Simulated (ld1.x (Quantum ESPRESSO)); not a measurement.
# Pa: generating and testing an ultrasoft potential

Aim: build the potential from the settings below, then test how well it stands in for the atom: other configurations, scattering, ghost states and the plane-wave cutoff that it needs.

Program: ld1.x (Quantum ESPRESSO) 7.5. Reference atom: LDA (PW92), scalar-relativistic, spherical and spin-unpolarised. All values are calculated.

## Step 1: The atom and the settings

Typed settings, in words:

```json
{"element": "protactinium (Pa, Z = 91)", "type": "ultrasoft", "frozen core": "[Xe] 4f14 5d10", "valence charge": "13", "reference configuration": "5f2 6s2 6p6 6d1 7s2 7p0", "partial waves": "6s (bound): rcut 1.90, rcutus 2.15 bohr; 7s (bound): rcut 1.90, rcutus 2.15 bohr; 6p (bound): rcut 2.90, rcutus 3.10 bohr; 7p (bound, empty): rcut 2.90, rcutus 3.10 bohr; 6d (bound): rcut 3.35, rcutus 4.30 bohr; 6d channel at 0.5 Ry: rcut 3.35, rcutus 4.30 bohr; 5f (bound): rcut 1.15, rcutus 1.45 bohr; 5f channel at 2.25 Ry: rcut 1.15, rcutus 1.45 bohr", "local potential": "all-electron potential smoothed inside 1.10 bohr (lloc = -1)", "core correction": "not asked for", "augmentation charge": "PSQ, radius 1.25 bohr"}
```

The outer shells as boxes (Hund's rule for the drawing; the calculation is spin-unpolarised):

```
[Xe] core
4f [↑↓][↑↓][↑↓][↑↓][↑↓][↑↓][↑↓]
5d [↑↓][↑↓][↑↓][↑↓][↑↓]
5f [↑ ][↑ ][  ][  ][  ][  ][  ]
6s [↑↓]
6p [↑↓][↑↓][↑↓]
6d [↑ ][  ][  ][  ][  ]
7s [↑↓]
7p [  ][  ][  ]
```

An earlier all-electron run gives the scale for the radii.

All-electron outer shells of the reference configuration (LDA (PW92), scalar-relativistic, ld1.x):

```json
{"shell": "5p", "level (eV)": "-196.87", "outermost node (bohr)": "0.41", "outermost maximum (bohr)": "0.71"}
{"shell": "5d", "level (eV)": "-93.14", "outermost node (bohr)": "0.43", "outermost maximum (bohr)": "0.82"}
{"shell": "6s", "level (eV)": "-45.91", "outermost node (bohr)": "0.80", "outermost maximum (bohr)": "1.39"}
{"shell": "6p", "level (eV)": "-22.53", "outermost node (bohr)": "0.91", "outermost maximum (bohr)": "1.65"}
{"shell": "7s", "level (eV)": "-4.32", "outermost node (bohr)": "1.79", "outermost maximum (bohr)": "3.54"}
{"shell": "6d", "level (eV)": "-2.50", "outermost node (bohr)": "1.10", "outermost maximum (bohr)": "2.49"}
{"shell": "5f", "level (eV)": "-2.50", "outermost node (bohr)": "0.45", "outermost maximum (bohr)": "1.11"}
{"shell": "7p", "level (eV)": "-1.24", "outermost node (bohr)": "2.27", "outermost maximum (bohr)": "5.02"}
```

## Step 2: Generating the potential

The input, Pa.in:

```
 &input
   title='Pa', zed=91., rel=1, dft='PW', iswitch=3,
   config='[Rn] 5f2 6d1 7s2 7p0',
   nld=4, rlderiv=4.65, eminld=-5.0, emaxld=5.0, deld=0.02
 /
 &inputp
   pseudotype=3, tm=.true., lloc=-1, rcloc=1.10,
   nlcc=.false.,
   which_augfun='PSQ', rmatch_augfun=1.25,
   file_pseudopw='Pa.UPF', file_wfcaegen='ae.wfc', file_wfcncgen='nc.wfc', file_beta='beta', file_chi='chi', file_wfcusgen='us.wfc'
 /
8
6S  1  0   2.00   0.00  1.90  2.15  0.0
7S  2  0   2.00   0.00  1.90  2.15  0.0
6P  2  1   6.00   0.00  2.90  3.10  0.0
7P  3  1   0.00   0.00  2.90  3.10  0.0
6D  3  2   1.00   0.00  3.35  4.30  0.0
6D  3  2   0.00   0.50  3.35  4.30  0.0
5F  4  3   2.00   0.00  1.15  1.45  0.0
5F  4  3   0.00   2.25  1.15  1.45  0.0
 &test
   configts(1)='5f2 6s2 6p6 6d1 7s2 7p0'
 /
```

Started as:

```
$ ld1.x < Pa.in > Pa.out
```

The output, Pa.out (without the banner and most projector matrices):

```text
     Program LD1 v.7.5
     --------------------------- All-electron run ----------------------------

     Pa
     scalar relativistic calculation

     atomic number is 91.00
     dft =PW   lsd =0 sic =0 latt =0  beta=0.20 tr2=1.0E-14
     Exchange-correlation= PW
                           (   1   4   0   0   0   0   0)
     mesh =1291 r(mesh) = 100.90107 a.u. xmin = -7.00 dx = 0.01250
     1 Ry =  13.60569312 eV, c = 137.03599908

     n l     nl                  e(Ry)          e(Ha)          e(eV)
     1 0     1S 1( 2.00)     -8303.1685     -4151.5842   -112970.3626
     2 0     2S 1( 2.00)     -1546.0596      -773.0298    -21035.2127
     2 1     2P 1( 6.00)     -1288.9211      -644.4606    -17536.6651
     3 0     3S 1( 2.00)      -388.8037      -194.4019     -5289.9444
     3 1     3P 1( 6.00)      -317.2675      -158.6338     -4316.6444
     4 0     4S 1( 2.00)       -98.2570       -49.1285     -1336.8552
     4 1     4P 1( 6.00)       -74.8871       -37.4436     -1018.8911
     3 2     3D 1(10.00)      -254.2637      -127.1318     -3459.4332
     5 0     5S 1( 2.00)       -21.6629       -10.8314      -294.7387
     5 1     5P 1( 6.00)       -14.4700        -7.2350      -196.8745
     4 2     4D 1(10.00)       -51.0643       -25.5321      -694.7648
     6 0     6S 1( 2.00)        -3.3742        -1.6871       -45.9082
     5 2     5D 1(10.00)        -6.8457        -3.4229       -93.1411
     4 3     4F 1(14.00)       -25.6636       -12.8318      -349.1715
     6 1     6P 1( 6.00)        -1.6557        -0.8279       -22.5276
     5 3     5F 1( 2.00)        -0.1836        -0.0918        -2.4984
     6 2     6D 1( 1.00)        -0.1839        -0.0919        -2.5017
     7 0     7S 1( 2.00)        -0.3175        -0.1587        -4.3193
     7 1     7P 1( 0.00)        -0.0909        -0.0455        -1.2372

     final scf error:  8.1E-15 reached in  34 iterations

     Etot =  -54384.510512 Ry,  -27192.255256 Ha, -739938.960666 eV

     Ekin =   63734.407729 Ry,   31867.203865 Ha,  867150.792940 eV
     Encl = -137511.746818 Ry,  -68755.873409 Ha,-1870942.628008 eV
     Eh   =   20291.104607 Ry,   10145.552303 Ha,  276074.542405 eV
     Exc  =    -898.276030 Ry,    -449.138015 Ha,  -12221.668003 eV

     normalization and overlap integrals

     s(1S/1S) =  1.000000  <r> =   0.0139  <r2> =    0.0003  r(max) =   0.0082
     s(2S/2S) =  1.000000  <r> =   0.0582  <r2> =    0.0040  r(max) =   0.0492
     s(2P/2P) =  1.000000  <r> =   0.0541  <r2> =    0.0036  r(max) =   0.0419
     s(3S/3S) =  1.000000  <r> =   0.1503  <r2> =    0.0259  r(max) =   0.1390
     s(3P/3P) =  1.000000  <r> =   0.1543  <r2> =    0.0276  r(max) =   0.1407
     s(4S/4S) =  1.000000  <r> =   0.3260  <r2> =    0.1199  r(max) =   0.3093
     s(4P/4P) =  1.000000  <r> =   0.3509  <r2> =    0.1398  r(max) =   0.3293
     s(3D/3D) =  1.000000  <r> =   0.1403  <r2> =    0.0230  r(max) =   0.1152
     s(5S/5S) =  1.000000  <r> =   0.6814  <r2> =    0.5189  r(max) =   0.6467
     s(5P/5P) =  1.000000  <r> =   0.7679  <r2> =    0.6618  r(max) =   0.7147
     s(4D/4D) =  1.000000  <r> =   0.3644  <r2> =    0.1528  r(max) =   0.3334
     s(6S/6S) =  1.000000  <r> =   1.5066  <r2> =    2.5359  r(max) =   1.3863
     s(5D/5D) =  1.000000  <r> =   0.9070  <r2> =    0.9346  r(max) =   0.8201
     s(4F/4F) =  1.000000  <r> =   0.3623  <r2> =    0.1539  r(max) =   0.2906
     s(6P/6P) =  1.000000  <r> =   1.8639  <r2> =    3.9140  r(max) =   1.6514
     s(5F/5F) =  1.000000  <r> =   1.6137  <r2> =    3.3665  r(max) =   1.1070
     s(6D/6D) =  1.000000  <r> =   3.3222  <r2> =   13.2040  r(max) =   2.4946
     s(7S/7S) =  1.000000  <r> =   4.1028  <r2> =   19.0137  r(max) =   3.5400
     s(7P/7P) =  1.000000  <r> =   6.0249  <r2> =   41.5125  r(max) =   5.0236

     ------------------------ End of All-electron run ------------------------

     --------------------- Generating US pseudopotential ---------------------

      Generating local potential from pseudized AE potential:
      Matching radius rcloc =   1.1000

      Local pseudo, rcloc= 1.093 Estimated cut-off energy=    20.75 Ry
      Wfc-us  6S rcutus= 2.147  Estimated cut-off energy=    11.72 Ry
      Wfc-us  7S rcutus= 2.147  Estimated cut-off energy=    22.54 Ry
      Wfc-us  6P rcutus= 3.124  Estimated cut-off energy=     8.92 Ry
      Wfc-us  7P rcutus= 3.124  Estimated cut-off energy=    16.60 Ry
      Wfc-us  6D rcutus= 4.324  Estimated cut-off energy=     6.26 Ry
      Wfc-us  6D rcutus= 4.324  Estimated cut-off energy=    11.47 Ry
      Wfc-us  5F rcutus= 1.439  Estimated cut-off energy=    74.89 Ry
      Wfc-us  5F rcutus= 1.439  Estimated cut-off energy=    87.22 Ry

     Q pseudized with Bessel functions
     Expected ecutrho=     393.9634 due to l1=  3   l2=  3

     ------------------- End of pseudopotential generation -------------------

     [... the all-electron block is printed once more ...]


     Computing logarithmic derivative in   4.63164
     Computing logarithmic derivative in   4.63164
     Computing the partial wave expansion
     R is outside the sphere for l=    0 j= 0.00
     R is outside the sphere for l=    0 j= 0.00
     R is outside the sphere for l=    1 j= 0.00
     R is outside the sphere for l=    1 j= 0.00
     R is outside the sphere for l=    2 j= 0.00
     R is outside the sphere for l=    2 j= 0.00
     R is outside the sphere for l=    3 j= 0.00
     R is outside the sphere for l=    3 j= 0.00

     ---------------------- Testing the pseudopotential ----------------------

     Pa
     scalar relativistic calculation

     atomic number is 91.00   valence charge is 13.00
     dft =PW   lsd =0 sic =0 latt =0  beta=0.20 tr2=1.0E-14
     mesh =1291 r(mesh) = 100.90107 xmin = -7.00 dx = 0.01250

     n l     nl             e AE (Ry)        e PS (Ry)    De AE-PS (Ry)
     4 3     5F   1( 2.00)       -0.18363       -0.18358       -0.00005
     1 0     6S   1( 2.00)       -3.37419       -3.37416       -0.00004
     2 1     6P   1( 6.00)       -1.65575       -1.65572       -0.00003
     3 2     6D   1( 1.00)       -0.18387       -0.18386       -0.00001
     2 0     7S   1( 2.00)       -0.31746       -0.31746       -0.00001
     3 1     7P   1( 0.00)       -0.09093       -0.09093       -0.00000

     eps = 3.2E-15  iter =  9

     Etot =  -54384.510512 Ry,  -27192.255256 Ha, -739938.960666 eV
     Etotps =   -86.411426 Ry,     -43.205713 Ha,   -1175.687346 eV

     Ekin =      31.133048 Ry,      15.566524 Ha,     423.586691 eV
     Encl =    -220.706321 Ry,    -110.353160 Ha,   -3002.862469 eV
     Ehrt =      71.741028 Ry,      35.870514 Ha,     976.086408 eV
     Ecxc =     -10.375847 Ry,      -5.187924 Ha,    -141.170596 eV
     Epseu=      41.796667 Ry,      20.898333 Ha,     568.672620 eV

     ---------------------- End of pseudopotential test ----------------------
```

Wall time 1.7 s (1 thread of Neoverse-V2, shared host). This counts the later configuration tests of the new file too.

All-electron and pseudo partial waves u(r) = r·R(r), from the program's wave files:

| r (bohr) | 7p AE | 7p PS |
| --- | --- | --- |
| 0.215 | 0.0539 | 0.0367 |
| 0.430 | -0.0330 | 0.1362 |
| 0.645 | -0.1172 | 0.2695 |
| 0.860 | -0.0170 | 0.3987 |
| 1.075 | 0.1087 | 0.4882 |
| 1.290 | 0.1829 | 0.5151 |
| 1.505 | 0.1974 | 0.4743 |
| 1.720 | 0.1674 | 0.3784 |
| 1.935 | 0.1103 | 0.2510 |
| 2.150 | 0.0400 | 0.1181 |
| 2.365 | -0.0341 | -0.0008 |
| 2.580 | -0.1062 | -0.0970 |
| 2.795 | -0.1728 | -0.1718 |
| 3.010 | -0.2325 | -0.2325 |
| 3.225 | -0.2843 | -0.2843 |
| 3.440 | -0.3285 | -0.3285 |
| 3.655 | -0.3651 | -0.3651 |
| 3.870 | -0.3947 | -0.3947 |
| 4.085 | -0.4178 | -0.4178 |
| 4.300 | -0.4351 | -0.4351 |
| 4.515 | -0.4471 | -0.4471 |
| 4.730 | -0.4544 | -0.4544 |
| 4.945 | -0.4576 | -0.4576 |
| 5.160 | -0.4573 | -0.4573 |
| 5.375 | -0.4538 | -0.4538 |
| 5.590 | -0.4478 | -0.4478 |

## Step 3: Transferability test

The input, Pa.test.in:

```
 &input
   title='Pa', zed=91., rel=1, dft='PW', iswitch=2,
   config='[Rn] 5f2 6d1 7s2 7p0'
 /
 &test
   file_pseudo='Pa.UPF', nconf=10,
   configts(1)='5f2 6s2 6p6 6d1 7s2 7p0',
   configts(2)='5f2 6s2 6p6 6d1 7s1 7p0',
   configts(3)='5f2 6s2 6p6 6d1 7s0 7p0',
   configts(4)='5f2 6s2 6p6 6d0 7s0 7p0',
   configts(5)='5f3 6s2 6p6 6d1 7s0 7p0',
   configts(6)='5f2 6s2 6p6 6d1 7s0 7p2',
   configts(7)='5f2 6s2 6p6 6d0 7s2 7p1',
   configts(8)='5f1 6s2 6p6 6d2 7s1 7p0',
   configts(9)='5f2 6s2 6p6 6d1 7s2 7p0', lsdts(9)=1,
   configts(10)='5f2 6s2 6p6 6d1 7s1 7p0', lsdts(10)=1
 /
```

Started as:

```
$ ld1.x < Pa.test.in > Pa.test.out
```

Pa.test.out, the pseudopotential blocks:

```text
     ---------------------- Testing the pseudopotential ----------------------

     Pa
     scalar relativistic calculation

     atomic number is 91.00   valence charge is 13.00
     dft =PW   lsd =0 sic =0 latt =0  beta=0.20 tr2=1.0E-14
     mesh =1291 r(mesh) = 100.90107 xmin = -7.00 dx = 0.01250

     n l     nl             e AE (Ry)        e PS (Ry)    De AE-PS (Ry)
     4 3     5F   1( 2.00)       -0.18363       -0.18358       -0.00005
     1 0     6S   1( 2.00)       -3.37419       -3.37416       -0.00004
     2 1     6P   1( 6.00)       -1.65575       -1.65572       -0.00003
     3 2     6D   1( 1.00)       -0.18387       -0.18386       -0.00001
     2 0     7S   1( 2.00)       -0.31746       -0.31746       -0.00001
     3 1     7P   1( 0.00)       -0.09093       -0.09093       -0.00000

     eps = 3.2E-15  iter =  9

     Etot =  -54384.510512 Ry,  -27192.255256 Ha, -739938.960666 eV
     Etotps =   -86.411426 Ry,     -43.205713 Ha,   -1175.687346 eV

     Ekin =      31.133048 Ry,      15.566524 Ha,     423.586691 eV
     Encl =    -220.706321 Ry,    -110.353160 Ha,   -3002.862469 eV
     Ehrt =      71.741028 Ry,      35.870514 Ha,     976.086408 eV
     Ecxc =     -10.375847 Ry,      -5.187924 Ha,    -141.170596 eV
     Epseu=      41.796667 Ry,      20.898333 Ha,     568.672620 eV

     ---------------------- End of pseudopotential test ----------------------
```

9 tests gave no usable energy difference (5f2 6s2 6p6 6d1 7s1 7p0; 5f2 6s2 6p6 6d1 7s0 7p0; 5f2 6s2 6p6 6d0 7s0 7p0; 5f3 6s2 6p6 6d1 7s0 7p0; others); the test run stopped with "negative rho".

## Step 4: Logarithmic derivatives

Taken from the files of the generation run. The phase is arctan(r·u′/u) with u = r·R, unwrapped, with energies in Ry. A pole is an energy at which the radial function vanishes at the test radius. The pseudo phase is shifted by a multiple of π to meet the all-electron one at the reference energy. Levels narrower than the energy grid can be missing from the poles. Left out: s, p, d, where the overlap operator is not positive , so their phases aren't trusted. The last column is the largest difference on the grid between −1 and +1 Ry.

| channel | radius (bohr) | reference (Ry) | poles AE | poles PS | window around the reference with phases within 0.05 rad (Ry) | largest difference near zero (rad) |
| --- | --- | --- | --- | --- | --- | --- |
| f | 4.63 | -0.18 | -0.17, 1.49, 4.07 | -0.17, 1.49, 4.07 | the whole range | 0.000 |

Phases (rad) along the scan:

| E (Ry) | f AE | f PS |
| --- | --- | --- |
| -5.00 | 1.476 | 1.476 |
| -4.48 | 1.471 | 1.471 |
| -3.96 | 1.465 | 1.465 |
| -3.44 | 1.458 | 1.458 |
| -2.92 | 1.449 | 1.449 |
| -2.40 | 1.437 | 1.437 |
| -1.88 | 1.422 | 1.422 |
| -1.36 | 1.399 | 1.399 |
| -0.84 | 1.361 | 1.361 |
| -0.32 | 1.251 | 1.251 |
| 0.20 | -1.999 | -1.999 |
| 0.72 | -3.788 | -3.788 |
| 1.24 | -4.623 | -4.622 |
| 1.76 | -4.786 | -4.786 |
| 2.28 | -5.015 | -5.015 |
| 2.80 | -7.275 | -7.274 |
| 3.32 | -7.734 | -7.734 |
| 3.84 | -7.827 | -7.827 |
| 4.36 | -7.885 | -7.885 |
| 4.88 | -7.950 | -7.951 |

## Step 5: Plane-wave convergence, by spherical Bessel functions

This step uses the generator's waves and projectors in a separate script. Basis: spherical Bessel functions vanishing at 20 bohr, q² up to the cutoff; potential fixed at the reference.

No cutoffs are read. The overlap operator is not positive in s, p, d (lowest eigenvalue -2.040), so the test is not defined there. The ghost test is not conclusive.

## Step 6: What came out

```
                                                quantity                        value
                                                 cutoffs               not determined
                                            bound ghosts               not determined
                                     configuration tests  no usable energy difference
largest phase difference near zero energy, channels read                    0.000 rad
         lowest eigenvalue of the overlap (Bessel basis)                   -2.040 (d)
               density cutoff estimated by the generator                       394 Ry
```

What this shows: The overlap operator is not positive definite in s, p, d, so a plane-wave run would break down once the basis is large enough. The test run broke off, so later configurations gave nothing; no test gave an energy difference. No cutoffs are read. Ghosts could not be judged. Near zero energy the phases of the channels with partial waves that could be evaluated agree within 0.001 rad. These are tests on the free atom; a crystal test is still owed.
